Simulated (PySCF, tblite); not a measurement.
**C₂H₈Ge₂Se: geometry, infrared bands and NMR shifts**

What infrared bands and NMR shifts should C₂H₈Ge₂Se (`C=[C]([GeH3])[GeH2][SeH]`) show?

The runs use tblite 0.8.0 and PySCF 2.14.0, with density-fitted response routines of our own; the level of theory stands in each step. All values are computed, except where a source is named. Atoms are numbered from 0 throughout.

### 1 Starting geometry

13 atoms, charge 0, multiplicity 1; geometry from: force field or distance geometry start.

Bonds of the start (Å): C0–C1 1.34, C1–Ge2 1.90, C1–Ge3 1.93, Ge3–Se4 2.35, C0–H5 1.10, C0–H6 1.08, Ge2–H7 1.55, Ge2–H8 1.55, Ge2–H9 1.56, Ge3–H10 1.54, Ge3–H11 1.56, Se4–H12 1.54.

### 2 Optimising the geometry with GFN2-xTB

The job: settings as JSON, then the geometry in Å.

```
{"job": {"kind": "relax", "xc": "GFN2-xTB", "basis": "xTB"}, "charge": 0, "multiplicity": 1}
C     -0.547500    -0.063500     1.494400
C     -0.333600    -0.088800     0.171700
Ge    -1.736400     0.292900    -1.055900
Ge     1.417100    -0.526000    -0.502400
Se     2.973400     1.066800     0.261000
H     -1.545200     0.186300     1.877700
H      0.239500    -0.279000     2.196500
H     -1.208600     0.192000    -2.507200
H     -2.895500    -0.719500    -0.852000
H     -2.270700     1.732900    -0.801900
H      1.389000    -0.539600    -2.045300
H      1.825600    -1.939900     0.021300
H      2.688500     0.686100     1.724300
```

Launch:

```console
OMP_NUM_THREADS=1 python probes_run.py task.json out
```

This one command runs all jobs of the session in turn.

Output:

```text
step      E/eV     max force
  0    -417.41078    1.407
  1    -417.50279    0.974
  2    -417.57113    0.559
  3    -417.58442    0.329
  4    -417.59349    0.240
  5    -417.60110    0.272
  6    -417.60586    0.302
  7    -417.61047    0.186
  8    -417.61384    0.177
  9    -417.61791    0.209
 10    -417.62157    0.188
 11    -417.62361    0.131
 12    -417.62439    0.053
 13    -417.62487    0.067
 14    -417.62536    0.071
 15    -417.62575    0.058
 16    -417.62603    0.047
 17    -417.62630    0.055
 18    -417.62664    0.067
 19    -417.62701    0.056
 20    -417.62730    0.037
 21    -417.62751    0.038
 22    -417.62771    0.042
 23    -417.62792    0.043
 24    -417.62808    0.031
 25    -417.62819    0.028
 26    -417.62830    0.036
 27    -417.62847    0.050
 28    -417.62868    0.049
 29    -417.62884    0.031
 30    -417.62893    0.020
 31    -417.62899    0.031
 32    -417.62909    0.041
 33    -417.62921    0.039
 34    -417.62933    0.028
 35    -417.62939    0.016
 36    -417.62944    0.022
 37    -417.62950    0.028
 38    -417.62959    0.029
 39    -417.62969    0.029
 40    -417.62977    0.022
 41    -417.62983    0.026
 42    -417.62988    0.023
 43    -417.62997    0.027
 44    -417.63009    0.032
 45    -417.63025    0.035
 46    -417.63038    0.036
 47    -417.63048    0.027
 48    -417.63055    0.027
 49    -417.63064    0.031
 50    -417.63077    0.030
 51    -417.63094    0.040
 52    -417.63112    0.039
 53    -417.63130    0.036
 54    -417.63153    0.044
 55    -417.63195    0.064
 56    -417.63273    0.088
 57    -417.63364    0.114
 58    -417.63282    0.170
 59    -417.63515    0.096
 60    -417.63584    0.083
 61    -417.63816    0.110
 62    -417.63904    0.100
 63    -417.64079    0.093
 64    -417.64159    0.091
 65    -417.64384    0.103
 66    -417.64575    0.122
 67    -417.64756    0.117
 68    -417.64867    0.127
 69    -417.64995    0.078
 70    -417.65103    0.080
 71    -417.65246    0.137
 72    -417.65480    0.184
 73    -417.65761    0.178
 74    -417.66123    0.186
 75    -417.66456    0.214
 76    -417.66528    0.227
 77    -417.66841    0.145
 78    -417.66988    0.102
 79    -417.67236    0.105
 80    -417.67326    0.083
 81    -417.67389    0.081
 82    -417.67470    0.084
 83    -417.67613    0.121
 84    -417.67799    0.180
 85    -417.67994    0.103
 86    -417.68145    0.096
 87    -417.68256    0.084
 88    -417.68346    0.112
 89    -417.68396    0.098
 90    -417.68456    0.051
 91    -417.68492    0.047
 92    -417.68533    0.070
 93    -417.68586    0.107
 94    -417.68654    0.105
 95    -417.68718    0.096
 96    -417.68762    0.061
 97    -417.68809    0.051
 98    -417.68850    0.047
 99    -417.68896    0.057
100    -417.68925    0.057
101    -417.68960    0.052
102    -417.68979    0.041
103    -417.68999    0.035
104    -417.69030    0.066
105    -417.69095    0.112
106    -417.69219    0.161
107    -417.69412    0.191
108    -417.69634    0.151
109    -417.69822    0.079
110    -417.69806    0.153
111    -417.69926    0.052
112    -417.69944    0.033
113    -417.69980    0.045
114    -417.70007    0.048
115    -417.70048    0.050
116    -417.70101    0.066
117    -417.70163    0.080
118    -417.70213    0.074
119    -417.70268    0.064
120    -417.70314    0.053
121    -417.70355    0.041
122    -417.70371    0.039
123    -417.70394    0.036
124    -417.70408    0.035
125    -417.70432    0.039
126    -417.70458    0.048
127    -417.70493    0.048
128    -417.70531    0.049
129    -417.70569    0.046
130    -417.70598    0.049
131    -417.70622    0.047
132    -417.70646    0.041
133    -417.70673    0.056
134    -417.70700    0.057
135    -417.70728    0.063
136    -417.70748    0.072
137    -417.70782    0.065
138    -417.70810    0.054
139    -417.70841    0.036
140    -417.70849    0.027
141    -417.70858    0.019
142    -417.70864    0.019
143    -417.70875    0.023
144    -417.70891    0.038
145    -417.70914    0.053
146    -417.70938    0.054
147    -417.70955    0.037
148    -417.70965    0.023
149    -417.70973    0.019
150    -417.70982    0.023
151    -417.70992    0.026
152    -417.71000    0.022
153    -417.71007    0.024
154    -417.71012    0.021
155    -417.71017    0.015
156    -417.71022    0.011
157    -417.71026    0.015
158    -417.71031    0.018
159    -417.71037    0.028
160    -417.71050    0.037
161    -417.71071    0.045
162    -417.71101    0.048
163    -417.71133    0.048
164    -417.71165    0.040
165    -417.71198    0.042
166    -417.71237    0.048
167    -417.71283    0.041
168    -417.71317    0.021
169    -417.71332    0.018
170    -417.71338    0.023
171    -417.71343    0.018
172    -417.71343    0.031
173    -417.71350    0.030
174    -417.71353    0.014
175    -417.71355    0.012
176    -417.71358    0.009
```

Relaxation path: (not every step is listed)

```
step  energy from step 0 (eV)  largest force (eV/Å)
   0                   0.0000                1.4072
   1                  -0.0920                0.9736
   2                  -0.1603                0.5587
   3                  -0.1736                0.3291
   4                  -0.1827                0.2403
   5                  -0.1903                0.2719
   6                  -0.1951                0.3016
   7                  -0.1997                0.1862
   8                  -0.2031                0.1772
  24                  -0.2173                0.0313
  40                  -0.2190                0.0219
  56                  -0.2219                0.0882
  72                  -0.2440                0.1837
  88                  -0.2727                0.1118
 104                  -0.2795                0.0664
 120                  -0.2924                0.0532
 136                  -0.2967                0.0722
 152                  -0.2992                0.0225
 168                  -0.3024                0.0209
 171                  -0.3027                0.0184
 172                  -0.3027                0.0309
 173                  -0.3027                0.0300
 174                  -0.3028                0.0140
 175                  -0.3028                0.0118
 176                  -0.3028                0.0094
```

Close pairs (by a distance rule), those that changed most:

```
   bond  before (Å)  after (Å)  change (Å)
Se4–H12       1.539      1.440      -0.099
 Ge2–H9       1.557      1.494      -0.063
 Ge2–H8       1.552      1.495      -0.058
 Ge2–H7       1.548      1.495      -0.053
 C1–Ge2       1.903      1.948      +0.045
Ge3–H11       1.562      1.520      -0.042
 C1–Ge3       1.926      1.964      +0.038
Ge3–H10       1.543      1.510      -0.033
```

The final coordinates are the input of the step that follows.

### 3 Harmonic vibrations with GFN2-xTB

The job: settings as JSON, then the geometry in Å.

```
{"job": {"kind": "ir", "xc": "GFN2-xTB", "basis": "xTB"}, "charge": 0, "multiplicity": 1}
C     -0.766591    -0.782911     1.429985
C     -0.371882    -0.328666     0.249085
Ge    -1.575032     0.593965    -0.973867
Ge     1.494550    -0.567388    -0.315373
Se     2.691276     1.430011    -0.291877
H     -1.786858    -0.670937     1.773079
H     -0.090624    -1.293448     2.105198
H     -1.647054    -0.134229    -2.277457
H     -2.941808     0.667151    -0.372971
H     -1.080226     1.974737    -1.255363
H      1.600573    -1.063371    -1.737710
H      2.166201    -1.583344     0.594485
H      2.303085     1.758916     1.055057
```

Output:

```text
mode    cm-1     km/mol
  1      28.4      0.12
  2      60.2      0.81
  3      91.0      0.13
  4     112.4      4.30
  5     133.3     15.59
  6     244.1      3.34
  7     260.5     15.45
  8     287.3      6.76
  9     358.6     10.44
 10     396.6     16.87
 11     495.9     52.64
 12     514.5     35.59
 13     563.7    126.60
 14     621.2    281.03
 15     666.9    149.52
 16     697.0    111.20
 17     711.7    104.54
 18     766.6    437.70
 19     798.9    132.46
 20     834.5    101.25
 21     857.7    101.79
 22     918.1     36.73
 23    1074.1      7.64
 24    1400.2      7.39
 25    1637.1      9.72
 26    1826.7    356.04
 27    1937.3    317.92
 28    1984.8    169.78
 29    2047.4    312.29
 30    2072.3    516.90
 31    2079.0    437.10
 32    3017.0     28.32
 33    3040.6     43.42
```

The strongest bands and the atoms that carry them (share of the mass-weighted mode):

| cm⁻¹ | km/mol | atoms |
| --- | --- | --- |
| 621 | 281.0 | H11 68 %, H12 10 % |
| 767 | 437.7 | H8 32 %, H7 27 %, H9 26 % |
| 1827 | 356.0 | H11 84 %, H10 14 % |
| 1937 | 317.9 | H10 83 %, H11 14 % |
| 1985 | 169.8 | H8 40 %, H7 34 %, H9 26 % |
| 2047 | 312.3 | H12 96 % |
| 2072 | 516.9 | H7 63 %, H8 21 %, H9 12 % |
| 2079 | 437.1 | H9 61 %, H8 38 % |

### 4 NMR shieldings: PBE0/pcSseg-1

The job, as its differences from that of step 3:

```diff
@@ -1,2 +1,2 @@
-{"job": {"kind": "ir", "xc": "GFN2-xTB", "basis": "xTB"}, "charge": 0, "multiplicity": 1}
+{"job": {"kind": "nmr", "xc": "PBE0", "basis": "pcSseg-1"}, "charge": 0, "multiplicity": 1}
 C     -0.766591    -0.782911     1.429985
```

With the program's defaults for keys left out, this is: GIAO PBE0/pcSseg-1 NMR shielding, non-relativistic, gas phase.

Output:

```text
coarse grid: 52304 points
cycle   1  E = -6634.8507920410  dE = -1.997e+00  |g| = 1.365e+00  |ddm| = 3.630e+00
cycle   2  E = -6634.8166720737  dE =  3.412e-02  |g| = 1.253e+00  |ddm| = 1.150e+00
cycle   3  E = -6634.9514569390  dE = -1.348e-01  |g| = 1.881e-01  |ddm| = 7.913e-01
cycle   4  E = -6634.9560733548  dE = -4.616e-03  |g| = 4.586e-02  |ddm| = 1.694e-01
cycle   5  E = -6634.9564777419  dE = -4.044e-04  |g| = 1.226e-02  |ddm| = 5.090e-02
cycle   6  E = -6634.9565103868  dE = -3.264e-05  |g| = 3.405e-03  |ddm| = 1.293e-02
cycle   7  E = -6634.9565127608  dE = -2.374e-06  |g| = 1.406e-03  |ddm| = 3.900e-03
final grid: 104544 points
cycle   8  E = -6634.9565365825  dE =  9.537e-07  |g| = 2.394e-03  |ddm| = 3.140e-03
cycle   9  E = -6634.9565330961  dE =  3.486e-06  |g| = 4.366e-03  |ddm| = 5.281e-03
cycle  10  E = -6634.9565380392  dE = -4.943e-06  |g| = 2.463e-04  |ddm| = 3.484e-03
cycle  11  E = -6634.9565380523  dE = -1.310e-08  |g| = 2.063e-05  |ddm| = 2.367e-04
cycle  12  E = -6634.9565380524  dE = -6.366e-11  |g| = 5.455e-06  |ddm| = 2.472e-05
converged SCF energy = -6634.9565380524

GIAO shielding tensors (ppm)
atom      isotropic    diamagn.    paramagn.     s11        s22        s33       span
  0 C       35.944     252.768    -216.825    -81.946     43.619    146.158    228.105
  1 C       32.694     266.955    -234.261    -67.083     -9.826    174.991    242.074
  2 Ge    1554.628    2755.272   -1200.644   1432.968   1548.611   1682.305    249.336
  3 Ge    1420.728    2754.407   -1333.679   1297.647   1433.240   1531.297    233.650
  4 Se    2221.777    3000.076    -778.299   1989.414   2114.044   2561.872    572.459
  5 H       24.866      31.120      -6.254     21.528     22.812     30.258      8.730
  6 H       24.888      31.426      -6.538     20.933     22.946     30.784      9.851
  7 H       27.732      29.108      -1.376     20.783     23.534     38.880     18.097
  8 H       27.977      29.364      -1.386     21.385     22.671     39.876     18.492
  9 H       27.394      29.094      -1.700     19.643     24.875     37.663     18.019
 10 H       26.716      28.581      -1.865     20.420     21.908     37.820     17.400
 11 H       26.501      28.688      -2.186     18.846     22.078     38.580     19.734
 12 H       31.784      30.727       1.057     21.258     27.110     46.984     25.726
```

It took 61 s on 1 thread of Intel Xeon at 2.70GHz, shared host; peak memory 1 GiB.

The references, computed at this level on geometries of the same kind, shield at (ppm): 1H TMS 31.72, 13C TMS 186.9, 77Se Me2Se 1758, 73Ge GeMe4 1331. Their shielding less the atom's gives the shift. The references are single molecules in the gas phase. Atoms listed in one row are averaged.

```csv
atoms,environment,σ (ppm),δ (ppm)
C1,fully substituted alkene carbon,32.7,154.2
C0,terminal =CH2 carbon,35.9,151.0
H5,hydrogen on a terminal =CH2 carbon,24.87,6.85
H6,hydrogen on a terminal =CH2 carbon,24.89,6.83
"H10, H11","hydrogen on a germanium bonded to C, Se",26.61,5.11
"H7, H8, H9",hydrogen on a germanium bonded to C,27.70,4.02
H12,hydrogen on a selenium bonded to Ge,31.78,-0.07
Ge3,"germanium bonded to C, Se, 2 H",1421,-90
Ge2,"germanium bonded to C, 3 H",1555,-224
Se4,"selenium bonded to Ge, H",2222,-463
```

The run also stored atomic charges by several schemes (e):

| atoms | Mulliken | IAO | Hirshfeld | ESP fit |
| --- | --- | --- | --- | --- |
| C0 | -0.05 | -0.27 | -0.09 | -0.29 |
| C1 | -0.87 | -0.45 | -0.17 | -0.14 |
| Ge2 | 0.38 | 0.48 | 0.29 | 0.30 |
| Ge3 | 0.53 | 0.52 | 0.29 | 0.15 |
| Se4 | -0.36 | -0.21 | -0.10 | -0.25 |

Mayer bond orders: C0–C1 1.93, C1–Ge2 0.83, C1–Ge3 0.83, Ge3–Se4 1.00.

### 5 What came out

```
                                                              quantity                              value
                             strongest single infrared mode (GFN2-xTB)              2072 cm⁻¹, 517 km/mol
                                          zero-point energy (GFN2-xTB)                      46.5 kcal/mol
                                13C shifts against TMS (PBE0/pcSseg-1)                   154.2, 151.0 ppm
1H shifts against TMS (PBE0/pcSseg-1, means over atoms taken as alike)  6.85, 6.83, 5.11, 4.02, -0.07 ppm
                             73Ge shifts against GeMe4 (PBE0/pcSseg-1)                      -90, -224 ppm
                             77Se shifts against Me2Se (PBE0/pcSseg-1)                           -463 ppm
```

In words: Over 176 steps the energy fell by 0.303 eV; of the close pairs, Se4–H12 changed most, 1.539 to 1.440 Å. All 33 modes are real, so the xTB geometry is a minimum. The strongest single mode, at 2072 cm⁻¹, moves mainly H7. GFN2-xTB is a fitted tight-binding method: band positions and strengths are rough. Its intensities can rank the bands wrongly. The most deshielded carbon is C1 (fully substituted alkene carbon), at 154.2 ppm: the olefinic region. At PBE0/pcSseg-1: The widest tensor belongs to Se4: span 572 ppm, with a paramagnetic part of -778 ppm. Spin-orbit coupling is left out, which matters for shieldings and couplings at and beside the heavy atoms.
